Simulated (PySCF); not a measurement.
**Cm(NH2)3: forces at shaken geometries**

How stiff is Cm(NH2)3? Its atoms are displaced at random by several amounts. The structure is generated, not taken from experiment.

The runs use PySCF 2.14.0; PBE0, Cm Stuttgart RSC 1997 with ECP60, N def2-SVP, H def2-SVP; scalar-relativistic core potentials, no spin–orbit coupling.

### 1 Where the work starts

10 atoms, charge 0, spin multiplicity 8.

Bond lengths: Cm1–N2 2.246 Å, Cm1–N5 2.246 Å, Cm1–N8 2.246 Å, N2–H3 1.020 Å, N2–H4 1.020 Å, N5–H6 1.020 Å, N5–H7 1.020 Å, N8–H9 1.020 Å, N8–H10 1.020 Å. Angles: N2–Cm1–N5 120.0°, N2–Cm1–N8 120.0°, N5–Cm1–N8 120.0°, Cm1–N2–H3 127.5°, Cm1–N2–H4 127.5°, H3–N2–H4 105.1°, Cm1–N5–H6 127.5°, Cm1–N5–H7 127.5°, H6–N5–H7 105.1°, Cm1–N8–H9 127.5°, Cm1–N8–H10 127.5°, H9–N8–H10 105.1°.

As a file:

```xyz
10
CmH6N3
Cm    0.0000    0.0000    0.0000
N     2.2456    0.0000    0.0000
H     2.8663    0.0000    0.8098
H     2.8663    0.0000   -0.8098
N    -1.1228    1.9448    0.0000
H    -1.4331    2.4823    0.8098
H    -1.4331    2.4823   -0.8098
N    -1.1228   -1.9448    0.0000
H    -1.4332   -2.4823    0.8098
H    -1.4332   -2.4823   -0.8098
```

Formal oxidation states: Cm +3. An earlier session relaxed this geometry at PBE0, Cm Stuttgart RSC 1997 with ECP60, N def2-SVP, H def2-SVP (octet, point group D3h). Its vibrations showed it to be a saddle point, relaxed within its symmetry.

Its energy there is -806.626287 Eh.

### 2 Atoms moved at random, σ = 0.15 Å

run.py (the lines that set the calculation)

```python
mol = gto.M(atom='''
Cm    -0.13517    -0.03809     0.03268
N      2.50253    -0.02141     0.01706
H      2.94143    -0.02390     0.69141
H      2.68212    -0.12739    -1.07662
N     -1.01861     1.94094     0.09460
H     -1.55655     2.42294     0.89350
H     -1.63637     2.49964    -0.79896
N     -1.02788    -1.81826    -0.04472
H     -1.55811    -2.42660     0.90725
H     -1.19339    -2.40784    -0.71620''',
    basis={'Cm': 'Stuttgart RSC 1997', 'N': 'def2-SVP', 'H': 'def2-SVP'},
    ecp={'Cm': 'Stuttgart RSC 1997'},
    charge=0, spin=7)
mf = dft.UKS(mol, xc='PBE0')
mf.grids.atom_grid = (50, 194)  # f atoms: unpruned, at least (60, 302)
mf = mf.density_fit()  # fitting sets: Cm AutoAux, N def2-universal-JKFIT, H def2-universal-JKFIT
mf.conv_tol = 1e-08; mf.max_cycle = 55
mf.kernel(dm0)  # dm0: the density of the relaxed state
```

Command:

```sh
OMP_NUM_THREADS=4 python run.py
```

What it wrote:

```text
init E= -806.382491614144
  HOMO = -0.280834558495  LUMO = -0.138242482101  gap/eV = 3.88013
cycle= 1 E= -806.404369232942  delta_E= -0.0219  |g|= 0.225  |ddm|= 0.81
  HOMO = -0.104569587894  LUMO = -0.0608196326238  gap/eV = 1.19050
cycle= 2 E= -806.359822999185  delta_E= 0.0445  |g|= 0.386  |ddm|= 0.596
  HOMO = -0.174537589395  LUMO = -0.0625875374866  gap/eV = 3.04632
cycle= 3 E= -806.429780707919  delta_E= -0.07  |g|= 0.0608  |ddm|= 0.368
  HOMO = -0.169235991651  LUMO = -0.0662361016081  gap/eV = 2.80277
cycle= 4 E= -806.431136564019  delta_E= -0.00136  |g|= 0.0211  |ddm|= 0.158
  HOMO = -0.170274525517  LUMO = -0.0657582821208  gap/eV = 2.84403
cycle= 5 E= -806.431263103833  delta_E= -0.000127  |g|= 0.00516  |ddm|= 0.0927
  HOMO = -0.169987561364  LUMO = -0.0660031982655  gap/eV = 2.82956
cycle= 6 E= -806.431273127961  delta_E= -1e-05  |g|= 0.0033  |ddm|= 0.0092
  HOMO = -0.170508066804  LUMO = -0.06601004769  gap/eV = 2.84354
cycle= 7 E= -806.431278304203  delta_E= -5.18e-06  |g|= 0.000762  |ddm|= 0.00605
  HOMO = -0.170424419737  LUMO = -0.0659600778325  gap/eV = 2.84262
cycle= 8 E= -806.431278671923  delta_E= -3.68e-07  |g|= 0.000328  |ddm|= 0.00154
  HOMO = -0.170430551949  LUMO = -0.0659547193865  gap/eV = 2.84293
cycle= 9 E= -806.431278764801  delta_E= -9.29e-08  |g|= 0.000109  |ddm|= 0.000858
  HOMO = -0.170405635432  LUMO = -0.0659611509187  gap/eV = 2.84208
cycle= 10 E= -806.431278781256  delta_E= -1.65e-08  |g|= 3.98e-05  |ddm|= 0.000365
  HOMO = -0.170395122735  LUMO = -0.0659583400915  gap/eV = 2.84187
cycle= 11 E= -806.431278783706  delta_E= -2.45e-09  |g|= 3.21e-05  |ddm|= 0.000134
  HOMO = -0.170401390574  LUMO = -0.0659588987584  gap/eV = 2.84202
Extra cycle  E= -806.431278783277  delta_E= 4.29e-10  |g|= 5.3e-05  |ddm|= 0.000111
converged SCF energy = -806.431278783277  <S^2> = 15.7633  2S+1 = 8.0033244
```

Wall time 19 s (4 threads of Arm Neoverse N1, shared host).

Read off: E = -806.431279 Eh (+5.306 eV from the relaxed state), HOMO -4.64 eV, LUMO -2.19 eV (over both spins), ⟨S²⟩ = 15.763, Mulliken charge on Cm1 +0.81 e, largest force component 19.786 eV/Å. 

| atom | Fx | Fy | Fz (eV/Å) |
| --- | --- | --- | --- |
| Cm1 | 5.804 | 3.655 | 0.234 |
| N2 | -15.147 | -0.119 | -19.786 |
| H3 | 12.101 | -0.269 | 15.532 |
| H4 | 0.804 | 0.257 | 4.151 |
| N5 | -4.557 | 4.075 | -1.794 |
| H6 | 1.135 | -0.846 | -1.166 |
| H7 | 2.469 | -2.238 | 3.114 |
| N8 | -3.395 | -2.222 | 8.772 |
| H9 | 2.034 | 2.519 | -3.639 |
| H10 | -1.247 | -4.813 | -5.418 |

### 3 Atoms moved at random, σ = 0.1 Å

run.py (the lines that set the calculation)

```python
mol = gto.M(atom='''
Cm     0.05749     0.01933     0.02004
N      2.31253     0.03183    -0.00648
H      3.05642    -0.11354     0.88951
H      2.67274     0.08670    -0.88548
N     -1.09233     1.94131    -0.09789
H     -1.41681     2.42096     0.74586
H     -1.34650     2.48561    -0.75921
N     -1.27979    -1.89294    -0.11766
H     -1.50230    -2.53199     0.84812
H     -1.46145    -2.44729    -0.63682''',
    basis={'Cm': 'Stuttgart RSC 1997', 'N': 'def2-SVP', 'H': 'def2-SVP'},
    ecp={'Cm': 'Stuttgart RSC 1997'},
    charge=0, spin=7)
mf = dft.UKS(mol, xc='PBE0')
mf.grids.atom_grid = (50, 194)  # f atoms: unpruned, at least (60, 302)
mf = mf.density_fit()  # fitting sets: Cm AutoAux, N def2-universal-JKFIT, H def2-universal-JKFIT
mf.conv_tol = 1e-08; mf.max_cycle = 55
mf.kernel(dm0)  # dm0: the density of the relaxed state
```

Command:

```sh
OMP_NUM_THREADS=4 python run.py
```

What it wrote:

```text
init E= -806.490942574916
  HOMO = -0.209902029748  LUMO = -0.079713234665  gap/eV = 3.54262
cycle= 1 E= -806.47202045024  delta_E= 0.0189  |g|= 0.158  |ddm|= 0.513
  HOMO = -0.180556815991  LUMO = -0.0654643183163  gap/eV = 3.13183
cycle= 2 E= -806.461941460728  delta_E= 0.0101  |g|= 0.229  |ddm|= 0.352
  HOMO = -0.201680377853  LUMO = -0.0638077218893  gap/eV = 3.75171
cycle= 3 E= -806.484019859394  delta_E= -0.0221  |g|= 0.0364  |ddm|= 0.234
  HOMO = -0.201112835151  LUMO = -0.0648880489843  gap/eV = 3.70687
cycle= 4 E= -806.484529206046  delta_E= -0.000509  |g|= 0.0116  |ddm|= 0.0756
  HOMO = -0.201400005008  LUMO = -0.064772014042  gap/eV = 3.71784
cycle= 5 E= -806.48456670378  delta_E= -3.75e-05  |g|= 0.00213  |ddm|= 0.0337
  HOMO = -0.201387035886  LUMO = -0.0648907702267  gap/eV = 3.71425
cycle= 6 E= -806.484568169161  delta_E= -1.47e-06  |g|= 0.00187  |ddm|= 0.0063
  HOMO = -0.201415402853  LUMO = -0.0648481809167  gap/eV = 3.71618
cycle= 7 E= -806.484569639548  delta_E= -1.47e-06  |g|= 0.000193  |ddm|= 0.00284
  HOMO = -0.201399666472  LUMO = -0.0648364667487  gap/eV = 3.71607
cycle= 8 E= -806.484569688732  delta_E= -4.92e-08  |g|= 7.15e-05  |ddm|= 0.000734
  HOMO = -0.201391726331  LUMO = -0.0648420893935  gap/eV = 3.71570
cycle= 9 E= -806.484569695048  delta_E= -6.32e-09  |g|= 3.84e-05  |ddm|= 0.000229
  HOMO = -0.201393215477  LUMO = -0.0648395291897  gap/eV = 3.71582
Extra cycle  E= -806.484569695221  delta_E= -1.73e-10  |g|= 5.16e-05  |ddm|= 0.00012
converged SCF energy = -806.484569695221  <S^2> = 15.761411  2S+1 = 8.0028523
```

It took 18 s on 4 threads of Arm Neoverse N1, shared host.

It gives: E = -806.484570 Eh (+3.856 eV from the relaxed state), HOMO -5.48 eV, LUMO -2.21 eV (over both spins), ⟨S²⟩ = 15.761, Mulliken charge on Cm1 +0.85 e, largest force component 19.720 eV/Å. 

| atom | Fx | Fy | Fz (eV/Å) |
| --- | --- | --- | --- |
| Cm1 | -0.834 | -0.719 | 0.296 |
| N2 | -0.269 | -0.740 | 6.825 |
| H3 | -2.383 | 0.558 | -3.958 |
| H4 | 2.505 | 0.188 | -3.061 |
| N5 | 2.434 | -4.867 | 6.327 |
| H6 | 0.112 | -0.229 | 0.114 |
| H7 | -2.321 | 5.016 | -6.521 |
| N8 | 5.482 | 15.028 | 19.720 |
| H9 | 0.908 | 2.611 | -2.978 |
| H10 | -5.635 | -16.848 | -16.764 |

### 4 Atoms moved at random, σ = 0.1 Å

run.py (the lines that set the calculation)

```python
mol = gto.M(atom='''
Cm     0.02399    -0.03384     0.03916
N      2.42252    -0.04492    -0.09375
H      2.82751    -0.02395     0.90921
H      2.89445     0.03314    -0.78987
N     -1.03544     2.12176     0.07407
H     -1.48845     2.45235     0.81570
H     -1.58675     2.34938    -0.85421
N     -1.06430    -1.93949    -0.09699
H     -1.44286    -2.43623     0.91157
H     -1.55069    -2.47821    -0.91489''',
    basis={'Cm': 'Stuttgart RSC 1997', 'N': 'def2-SVP', 'H': 'def2-SVP'},
    ecp={'Cm': 'Stuttgart RSC 1997'},
    charge=0, spin=7)
mf = dft.UKS(mol, xc='PBE0')
mf.grids.atom_grid = (50, 194)  # f atoms: unpruned, at least (60, 302)
mf = mf.density_fit()  # fitting sets: Cm AutoAux, N def2-universal-JKFIT, H def2-universal-JKFIT
mf.conv_tol = 1e-08; mf.max_cycle = 55
mf.kernel(dm0)  # dm0: the density of the relaxed state
```

Command:

```sh
OMP_NUM_THREADS=4 python run.py
```

What it wrote:

```text
init E= -806.416471009142
  HOMO = -0.247082370943  LUMO = -0.11556487553  gap/eV = 3.57877
cycle= 1 E= -806.521515589727  delta_E= -0.105  |g|= 0.163  |ddm|= 0.61
  HOMO = -0.165875314161  LUMO = -0.0716260263866  gap/eV = 2.56465
cycle= 2 E= -806.500533283916  delta_E= 0.021  |g|= 0.278  |ddm|= 0.397
  HOMO = -0.19760206505  LUMO = -0.068966551799  gap/eV = 3.50035
cycle= 3 E= -806.53473146105  delta_E= -0.0342  |g|= 0.0353  |ddm|= 0.318
  HOMO = -0.198995932326  LUMO = -0.0711863863296  gap/eV = 3.47787
cycle= 4 E= -806.535084565194  delta_E= -0.000353  |g|= 0.0122  |ddm|= 0.126
  HOMO = -0.198536922036  LUMO = -0.0709696671835  gap/eV = 3.47128
cycle= 5 E= -806.535118595552  delta_E= -3.4e-05  |g|= 0.00261  |ddm|= 0.0623
  HOMO = -0.198551105552  LUMO = -0.0711972810617  gap/eV = 3.46547
cycle= 6 E= -806.535121802806  delta_E= -3.21e-06  |g|= 0.00148  |ddm|= 0.0068
  HOMO = -0.198711882484  LUMO = -0.0711560788976  gap/eV = 3.47097
cycle= 7 E= -806.535122799261  delta_E= -9.96e-07  |g|= 0.000388  |ddm|= 0.00175
  HOMO = -0.198618980258  LUMO = -0.0711332555156  gap/eV = 3.46906
cycle= 8 E= -806.535122923725  delta_E= -1.24e-07  |g|= 0.000201  |ddm|= 0.000756
  HOMO = -0.198628544637  LUMO = -0.0711340920392  gap/eV = 3.46930
cycle= 9 E= -806.535122955253  delta_E= -3.15e-08  |g|= 6.92e-05  |ddm|= 0.000451
  HOMO = -0.198618523494  LUMO = -0.0711386927154  gap/eV = 3.46890
cycle= 10 E= -806.535122961391  delta_E= -6.14e-09  |g|= 2.88e-05  |ddm|= 0.000248
  HOMO = -0.198615806529  LUMO = -0.071136595736  gap/eV = 3.46889
Extra cycle  E= -806.535122961851  delta_E= -4.6e-10  |g|= 3.86e-05  |ddm|= 8.15e-05
converged SCF energy = -806.535122961851  <S^2> = 15.762509  2S+1 = 8.0031266
```

Wall time 18 s (4 threads of Arm Neoverse N1, shared host).

Read off: E = -806.535123 Eh (+2.481 eV from the relaxed state), HOMO -5.40 eV, LUMO -2.39 eV (over both spins), ⟨S²⟩ = 15.763, Mulliken charge on Cm1 +0.76 e, largest force component 13.658 eV/Å. 

| atom | Fx | Fy | Fz (eV/Å) |
| --- | --- | --- | --- |
| Cm1 | 1.359 | 1.630 | 0.083 |
| N2 | -10.155 | -1.386 | 13.658 |
| H3 | -0.110 | 0.047 | -2.855 |
| H4 | 8.646 | 1.303 | -10.728 |
| N5 | 2.104 | -3.268 | -6.680 |
| H6 | -2.840 | 2.186 | 3.993 |
| H7 | 1.216 | -0.314 | 2.627 |
| N8 | -2.530 | -2.886 | 1.552 |
| H9 | 1.232 | 1.628 | -3.820 |
| H10 | 1.078 | 1.062 | 2.170 |

### 5 Results

| σ (Å) | energy rise (eV) | harmonic estimate −½ F·u (eV) | largest force component (eV/Å) |
| --- | --- | --- | --- |
| 0.1 | 2.481 | 2.634 | 13.66 |
| 0.1 | 3.856 | 4.142 | 19.72 |
| 0.15 | 5.306 | 5.669 | 19.79 |

Every displacement raises the energy. The bases are small and lack diffuse functions. Spin–orbit coupling is left out for this open shell. Open shells may have lower solutions than the one found.
